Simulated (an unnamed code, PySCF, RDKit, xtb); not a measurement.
# BCNF+: from the formula to a structure, part 2 of 2

Given the formula BCNF+ (charge +1) and nothing else, which arrangement of the atoms is the most stable in the gas at 298.15 K, and what are its properties?

xtb, the unnamed code and PySCF; isolated molecules. Earlier steps stand in the parts before.

**13. Density, orbitals and dipole (PBE0/def2-TZVPD)**

File input.yaml:

```yaml
basis:
  gaussian:
    orbitals: def2-TZVPD
crystal:
  periodic: [false, false, false]
  atoms:
    - {symbol: C, position_ang: [0.000000, 0.000000, -1.883871]}
    - {symbol: B, position_ang: [0.000000, 0.000000, 0.656061]}
    - {symbol: F, position_ang: [0.000000, 0.000000, 1.894366]}
    - {symbol: N, position_ang: [0.000000, 0.000000, -0.666555]}
output: {forces: true, orbitals: {seedname: orbitals}}
hamiltonian:
  xc: {name: PBE0}
total_charge: 1
```

The run is started by

```sh
$ dft run input.yaml --threads 1 --pin off --max-ram 2610MiB --events-out events.jsonl --progress --plain --runs-dir runs
```

The log of the run, cut to the lines that bear on the results:

```text
Warning: RAYON_NUM_THREADS=1 ignored (pool sized by the plan → 1); use --threads N
Functional definition: PBE0
  name "PBE0"
[...]
715 factors; their error is unknown
[...]
mean field -5906.10135913 eV, -217.0452216486 hartree, gradient 3.7e-5 eV, S^2 0.000000; 0 other end points of the search recorded, 0 dependent functions left out
[...]
reference -5906.10138972 eV, -217.0452227729 hartree; 13, 13 occupied and 138, 138 virtual orbitals, 715 factors
Total energy: -5906.10138972 eV, -217.0452227729 hartree
Atom 0 at     0.000000     0.000000    -1.883871 Å, force    -0.000000     0.000000     0.960875 eV/Å
Atom 1 at     0.000000     0.000000     0.656061 Å, force    -0.000000    -0.000000     0.447969 eV/Å
Atom 2 at     0.000000     0.000000     1.894366 Å, force     0.000000     0.000000    -0.599255 eV/Å
Atom 3 at     0.000000     0.000000    -0.666555 Å, force     0.000000     0.000000    -0.809589 eV/Å
Dipole moment:     0.000000     0.000000     0.114090 e Å
```

It took 6 s on 1 thread of Intel Xeon at 2.50GHz (Skylake/Cascade Lake), shared host.

**14. Frequencies after a tight-binding relaxation (GFN2-xTB)**

File start.xyz:

```xyz
4
c345a
C      0.000000     0.000000    -1.883871
B      0.000000     0.000000     0.656061
F      0.000000     0.000000     1.894366
N      0.000000     0.000000    -0.666555
```

The run is started by

```sh
$ xtb start.xyz --gfn 2 --ohess tight --chrg 1
```

The log of the run, cut to the lines that bear on the results:

```text
* xtb version 6.7.1
[...]
          :  # basis functions                  16          :
[...]
          :  # electrons                        18          :
[...]
          :  Hamiltonian                  GFN2-xTB          :
[...]
          :  net charge                          1          :
          :  unpaired electrons                  0          :
[...]
   *** convergence criteria satisfied after 13 iterations ***
[...]
   *** GEOMETRY OPTIMIZATION CONVERGED AFTER 5 ITERATIONS ***
[...]
   *** convergence criteria satisfied after 3 iterations ***
[...]
         ::                     SUMMARY                     ::
         :::::::::::::::::::::::::::::::::::::::::::::::::::::
         :: total energy             -10.440188212867 Eh    ::
         :: gradient norm              0.000095926666 Eh/a0 ::
         :: HOMO-LUMO gap              3.153216036380 eV    ::
         ::.................................................::
         :: SCC energy               -10.590544317819 Eh    ::
         :: -> isotropic ES            0.192057427882 Eh    ::
         :: -> anisotropic ES         -0.006540172148 Eh    ::
         :: -> anisotropic XC          0.012390090614 Eh    ::
         :: -> dispersion             -0.001192086826 Eh    ::
         :: repulsion energy           0.150356104953 Eh    ::
         :: add. restraining           0.000000000000 Eh    ::
         :: total charge               1.000000000000 e     ::
         :::::::::::::::::::::::::::::::::::::::::::::::::::::
[...]
         9        2.0000           -0.7589301             -20.6515 (HOMO)
        10                         -0.6430515             -17.4983 (LUMO)
[...]
     #   Z          covCN         q      C6AA      α(0)
     1   6 C        0.915     0.140    31.575     9.406
     2   5 B        1.568     0.582    30.175    11.576
     3   9 F        0.722     0.118     8.424     3.428
     4   7 N        1.751     0.160    19.110     6.471
[...]
molecular dipole:
                 x           y           z       tot (Debye)
 q only:        0.000       0.000       0.447
   full:        0.000       0.000       1.006       2.557
molecular quadrupole (traceless):
[...]
          | TOTAL ENERGY              -10.440188212867 Eh   |
          | TOTAL ENTHALPY            -10.421041840732 Eh   |
          | TOTAL FREE ENERGY         -10.450122328135 Eh   |
          | GRADIENT NORM               0.000095773638 Eh/α |
[...]
```

**15. Electronic excitations (TD-CAM-B3LYP/def2-SVPD)**

An in-house driver calls PySCF's response routines at TD-CAM-B3LYP/def2-SVPD; it has no typed input.

The log of the run:

```text
coarse grid: 4320 points
cycle   1  E = -216.8606289385  dE =  9.136e-01  |g| = 4.869e-01  |ddm| = 3.161e+00
cycle   2  E = -216.8802601297  dE = -1.963e-02  |g| = 5.206e-01  |ddm| = 1.293e+00
cycle   3  E = -216.9232558260  dE = -4.300e-02  |g| = 1.088e-01  |ddm| = 5.741e-01
cycle   4  E = -216.9250023690  dE = -1.747e-03  |g| = 1.943e-02  |ddm| = 1.482e-01
cycle   5  E = -216.9250525576  dE = -5.019e-05  |g| = 1.374e-02  |ddm| = 3.121e-02
cycle   6  E = -216.9250910160  dE = -3.846e-05  |g| = 2.423e-03  |ddm| = 1.435e-02
cycle   7  E = -216.9250924615  dE = -1.446e-06  |g| = 7.167e-04  |ddm| = 5.042e-03
final grid: 45016 points
cycle   8  E = -216.9589705862  dE = -2.814e-05  |g| = 2.903e-03  |ddm| = 3.323e-02
cycle   9  E = -216.9589703044  dE =  2.818e-07  |g| = 3.591e-03  |ddm| = 3.931e-03
cycle  10  E = -216.9589723322  dE = -2.028e-06  |g| = 2.283e-04  |ddm| = 2.290e-03
cycle  11  E = -216.9589723449  dE = -1.269e-08  |g| = 1.749e-04  |ddm| = 5.810e-04
cycle  12  E = -216.9589723521  dE = -7.146e-09  |g| = 4.444e-05  |ddm| = 2.587e-04
cycle  13  E = -216.9589723525  dE = -4.162e-10  |g| = 1.861e-05  |ddm| = 5.413e-05
converged SCF energy = -216.9589723525

Static polarisability (au): isotropic 24.081, principal 17.144 17.144 37.954

Singlet excitations
state   eV       nm        f      main configurations
  1   5.5903    221.8   0.02358   H->L+1 0.97
  2   5.5903    221.8   0.02358   H->L 0.97
  3   6.9073    179.5   0.00000   H-2->L+1 0.31, H-1->L 0.31, H-1->L+1 0.18
  4   7.0639    175.5   0.00000   H-1->L 0.45, H-2->L+1 0.45
  5   7.0639    175.5   0.00000   H-1->L+1 0.45, H-2->L 0.45
  6   9.2879    133.5   0.04151   H->L+2 0.83
  7  10.4183    119.0   1.12742   H-2->L 0.25, H-1->L+1 0.25, H->L+2 0.16
  8  10.7165    115.7   0.08055   H->L+4 0.56, H-2->L+2 0.24, H-1->L+2 0.15

Triplet excitations (Tamm-Dancoff, eV): 3.5040 3.5040 6.1649
```

The roots found:

```tsv
excited state	energy (eV)	strength
1	5.590	0.0236
2	5.590	0.0236
3	6.907	0.0000
4	7.064	0.0000
5	7.064	0.0000
6	9.288	0.0415
7	10.418	1.1274
8	10.716	0.0805
```

**16. NMR shieldings (GIAO PBE0/pcSseg-1)**

An in-house driver calls PySCF's response routines at GIAO PBE0/pcSseg-1; it has no typed input.

The log of the run:

```text
coarse grid: 4320 points
cycle   1  E = -216.8621112635  dE =  9.082e-01  |g| = 4.530e-01  |ddm| = 1.920e+00
cycle   2  E = -216.8420305819  dE =  2.008e-02  |g| = 6.438e-01  |ddm| = 6.294e-01
cycle   3  E = -216.9077359950  dE = -6.571e-02  |g| = 1.027e-01  |ddm| = 2.895e-01
cycle   4  E = -216.9090921479  dE = -1.356e-03  |g| = 2.963e-02  |ddm| = 5.478e-02
cycle   5  E = -216.9092372431  dE = -1.451e-04  |g| = 1.249e-02  |ddm| = 1.947e-02
cycle   6  E = -216.9092642528  dE = -2.701e-05  |g| = 4.434e-03  |ddm| = 7.992e-03
cycle   7  E = -216.9092695834  dE = -5.331e-06  |g| = 6.033e-04  |ddm| = 3.529e-03
final grid: 45016 points
cycle   8  E = -216.9390234423  dE = -3.138e-05  |g| = 3.861e-03  |ddm| = 1.396e-02
cycle   9  E = -216.9390202331  dE =  3.209e-06  |g| = 5.825e-03  |ddm| = 5.292e-03
cycle  10  E = -216.9390266197  dE = -6.387e-06  |g| = 4.108e-04  |ddm| = 2.947e-03
cycle  11  E = -216.9390266355  dE = -1.577e-08  |g| = 2.861e-04  |ddm| = 3.249e-04
cycle  12  E = -216.9390266509  dE = -1.541e-08  |g| = 6.155e-05  |ddm| = 1.571e-04
cycle  13  E = -216.9390266514  dE = -5.149e-10  |g| = 3.705e-05  |ddm| = 6.061e-05
cycle  14  E = -216.9390266517  dE = -3.408e-10  |g| = 2.351e-06  |ddm| = 2.204e-05
converged SCF energy = -216.9390266517

GIAO shielding tensors (ppm)
atom      isotropic    diamagn.    paramagn.     s11        s22        s33       span
  0 C     -119.784     251.555    -371.338   -314.156   -314.156    268.961    583.117
  1 B      107.194     204.449     -97.255     52.114     52.114    217.354    165.239
  2 F      288.693     459.650    -170.956    191.380    191.380    483.320    291.940
  3 N       91.874     325.081    -233.208    -36.896    -36.895    349.413    386.308
```

Isotropic shieldings, averaged over atoms that the bond graph makes equivalent (absolute, not shifts):

```tsv
atoms	shielding (ppm)
C1	-119.8
B2	107.2
F3	288.7
N4	91.9
```

**17. One electron fewer at the same geometry (PBE0/def2-TZVPD)**

File input.yaml:

```yaml
crystal:
  periodic: [false, false, false]
  atoms:
    - {symbol: C, position_ang: [0.000000, 0.000000, -1.883871]}
    - {symbol: B, position_ang: [0.000000, 0.000000, 0.656061]}
    - {symbol: F, position_ang: [0.000000, 0.000000, 1.894366]}
    - {symbol: N, position_ang: [0.000000, 0.000000, -0.666555]}
basis:
  gaussian: {orbitals: def2-TZVPD}
total_charge: 2
magnetization: {spin_polarized: true, initial_magnetization: 1}
hamiltonian: {xc: {name: PBE0}}
```

The run is started by

```sh
$ dft run input.yaml --threads 1 --pin off --max-ram 2610MiB --events-out events.jsonl --progress --plain --runs-dir runs
```

The log of the run:

```text
Warning: RAYON_NUM_THREADS=1 ignored (pool sized by the plan → 1); use --threads N
[... 2 set-up lines as earlier in the session ...]
  parameter a = 0.25
  parameter kappa = 0.804
  parameter beta = 0.06672455060314922
  exchange = (1 - a)*pbe_x(kappa = kappa, mu = beta*pi^2/3) + a*exact_x
  correlation = pbe_c(beta = beta)
715 factors; their error is unknown
mean field evaluation 1: about -5860.0479 eV, gradient 9.2e1 eV
mean field evaluation 2: about -5697.8176 eV, gradient 1.9e2 eV
mean field evaluation 4: about -5886.0596 eV, gradient 1.3e1 eV
mean field evaluation 8: about -5886.7146 eV, gradient 2.9e-1 eV
mean field evaluation 16: about -5886.7406 eV, gradient 1.5e-3 eV
mean field -5886.74059565 eV, -216.3337267140 hartree, gradient 8.4e-5 eV, S^2 0.800430; 0 other end points of the search recorded, 0 dependent functions left out
reference -5886.74061893 eV, -216.3337275695 hartree; 13, 12 occupied and 138, 139 virtual orbitals, 715 factors
Total energy: -5886.74061893 eV, -216.3337275695 hartree
```

Wall time 11 s (1 thread of Intel Xeon at 2.50GHz (Skylake/Cascade Lake), shared host).

Difference from the parent: 19.36 eV.

**18. One electron more at the same geometry (PBE0/def2-TZVPD)**

Edit input.yaml of step 17 so:

```diff
@@ -8,5 +8,10 @@
 basis:
-  gaussian: {orbitals: def2-TZVPD}
-total_charge: 2
-magnetization: {spin_polarized: true, initial_magnetization: 1}
-hamiltonian: {xc: {name: PBE0}}
+  gaussian:
+    orbitals: def2-TZVPD
+magnetization:
+  spin_polarized: true
+  initial_magnetization: 1
+hamiltonian:
+  xc: pbe0
+scf:
+  lower_state_search: off
```

The run is started by

```sh
$ dft run input.yaml --threads 1 --pin off --max-ram 2610MiB --events-out events.jsonl --progress --plain --runs-dir runs
```

The log of the run, cut to the lines that bear on the results:

```text
Warning: RAYON_NUM_THREADS=1 ignored (pool sized by the plan → 1); use --threads N
[... 2 set-up lines as earlier in the session ...]
[...]
715 factors; their error is unknown
[...]
mean field -5913.37460176 eV, -217.3125083854 hartree, gradient 2.6e-6 eV, S^2 0.766125; 0 other end points of the search recorded, 0 dependent functions left out
reference -5913.37463630 eV, -217.3125096549 hartree; 14, 13 occupied and 137, 138 virtual orbitals, 715 factors
Total energy: -5913.37463630 eV, -217.3125096549 hartree
Checks for a lower state left out: stability, starts, cluster_reference, orbital_swaps, neighbouring_geometries, increment
```

Run time: 6 s. Hardware: 1 thread of Intel Xeon at 2.50GHz (Skylake/Cascade Lake), shared host.

Parent less the species with the added electron: 7.27 eV.

**19. The triplet at the same geometry (PBE0/def2-TZVPD)**

File input.yaml:

```yaml
crystal:
  periodic: [false, false, false]
  atoms:
    - symbol: C
      position_ang: [0.000000, 0.000000, -1.883871]
    - symbol: B
      position_ang: [0.000000, 0.000000, 0.656061]
    - symbol: F
      position_ang: [0.000000, 0.000000, 1.894366]
    - symbol: "N"
      position_ang: [0.000000, 0.000000, -0.666555]
basis:
  gaussian:
    orbitals: def2-TZVPD
total_charge: 1
magnetization:
  spin_polarized: true
  initial_magnetization: 2
hamiltonian:
  xc: {name: PBE0}
```

The run is started by

```sh
$ dft run input.yaml --threads 1 --pin off --max-ram 2610MiB --events-out events.jsonl --progress --plain --runs-dir runs
```

The log of the run, cut to the lines that bear on the results:

```text
Warning: RAYON_NUM_THREADS=1 ignored (pool sized by the plan → 1); use --threads N
[... 7 set-up lines as earlier in the session ...]
715 factors; their error is unknown
mean field evaluation 1: about -5889.3841 eV, gradient 6.5e1 eV
mean field evaluation 2: about -5845.4290 eV, gradient 1.2e2 eV
mean field evaluation 4: about -5902.1494 eV, gradient 9.7e0 eV
mean field evaluation 8: about -5902.6010 eV, gradient 1.2e-1 eV
mean field evaluation 16: about -5902.6243 eV, gradient 2.7e-4 eV
mean field -5902.62426524 eV, -216.9174408050 hartree, gradient 3.7e-5 eV, S^2 2.036900; 0 other end points of the search recorded, 0 dependent functions left out
reference -5902.62429779 eV, -216.9174420013 hartree; 14, 12 occupied and 137, 139 virtual orbitals, 715 factors
Total energy: -5902.62429779 eV, -216.9174420013 hartree
```

Wall time 9.6 s (1 thread of Intel Xeon at 2.50GHz (Skylake/Cascade Lake), shared host).

It lies 3.48 eV above the singlet.

**20. Stability of the closed-shell solution (PBE0/def2-SVP)**

File input.xyz:

```xyz
4
CBFN
C      0.000000     0.000000    -1.883871
B      0.000000     0.000000     0.656061
F      0.000000     0.000000     1.894366
N      0.000000     0.000000    -0.666555
```

File calc.py:

```python
from pyscf import gto, dft

molecule = gto.M(
    atom='input.xyz',
    basis='def2-svp',
    verbose=3,
    max_memory=1860,
    charge=1,
)

mf = dft.RKS(molecule)
mf.xc = 'pbe0'
mf = mf.density_fit(auxbasis='def2-universal-jkfit')
mf.max_cycle = 100
mf.grids.level = 3
mf.kernel()
if not mf.converged:
    mf = mf.newton().run(mf.mo_coeff, mf.mo_occ)

etot = mf.e_tot
print('E(%s) = %.9f' % ('PBE0', etot))
mo_i, mo_e, stable_i, stable_e = mf.stability(internal=True, external=True, return_status=True)
print('stable: internal', stable_i, 'external', stable_e)
```

The run is started by

```sh
$ OMP_NUM_THREADS=1 python calc.py
```

The log of the run:

```text
converged SCF energy = -216.792044913589
E(PBE0) = -216.792044914
<class 'pyscf.df.df_jk.DFRKS'> wavefunction is stable in the internal stability analysis
<class 'pyscf.df.df_jk.DFRKS'> wavefunction is stable in the real -> complex stability analysis
<class 'pyscf.df.df_jk.DFRKS'> wavefunction is stable in the RHF/RKS -> UHF/UKS stability analysis
stable: internal True external True
```

**21. Results**

This closing draws on all 2 parts.

| quantity | value |
| --- | --- |
| lowest structure found | [C-]#[N+][B+]F, singlet, C∞v |
| next finalist | N#C[B+]F, singlet, 4.4 kcal/mol higher in G |
| share at equilibrium, among the finalists | 99.9 % |
| funnel | 6 starts, 3 minima at GFN2-xTB, 6 screening runs, 3 relaxed, 3 ranked |
| harmonic wavenumbers, lowest and highest (B3LYP/6-31G*) | 173 and 2179 cm⁻¹ |
| rotational constants, same geometry | 0.1411 cm⁻¹ |
| HOMO energy (PBE0/def2-TZVPD) | -16.68 eV |
| LUMO energy (PBE0/def2-TZVPD) | -9.73 eV |
| HOMO–LUMO gap (PBE0/def2-TZVPD) | 6.95 eV |
| lowest excitation (TD-CAM-B3LYP/def2-SVPD) | 5.59 eV (f = 0.024) |
| lowest triplet excitation, same level, Tamm-Dancoff | 3.50 eV |
| vertical ionisation energy | 19.36 eV |
| vertical recombination energy (electron added) | 7.27 eV |
| vertical triplet less singlet | +3.48 eV |

`[C-]#[N+][B+]F` comes out lowest. The margin of 4.4 kcal/mol over the next finalist is beyond the usual error of the last level; it says nothing of structures that weren't ranked. r2SCAN-D4/def2-SVP, B3LYP/6-31G* and HF/def2-TZVPP already put its bonding pattern lowest among the structures in one piece; MP2/def2-TZVPP favours the singlet N#C[B+]F. The search is not exhaustive (a finite list of starts, one conformer a finalist), so a lower isomer can't be ruled out.
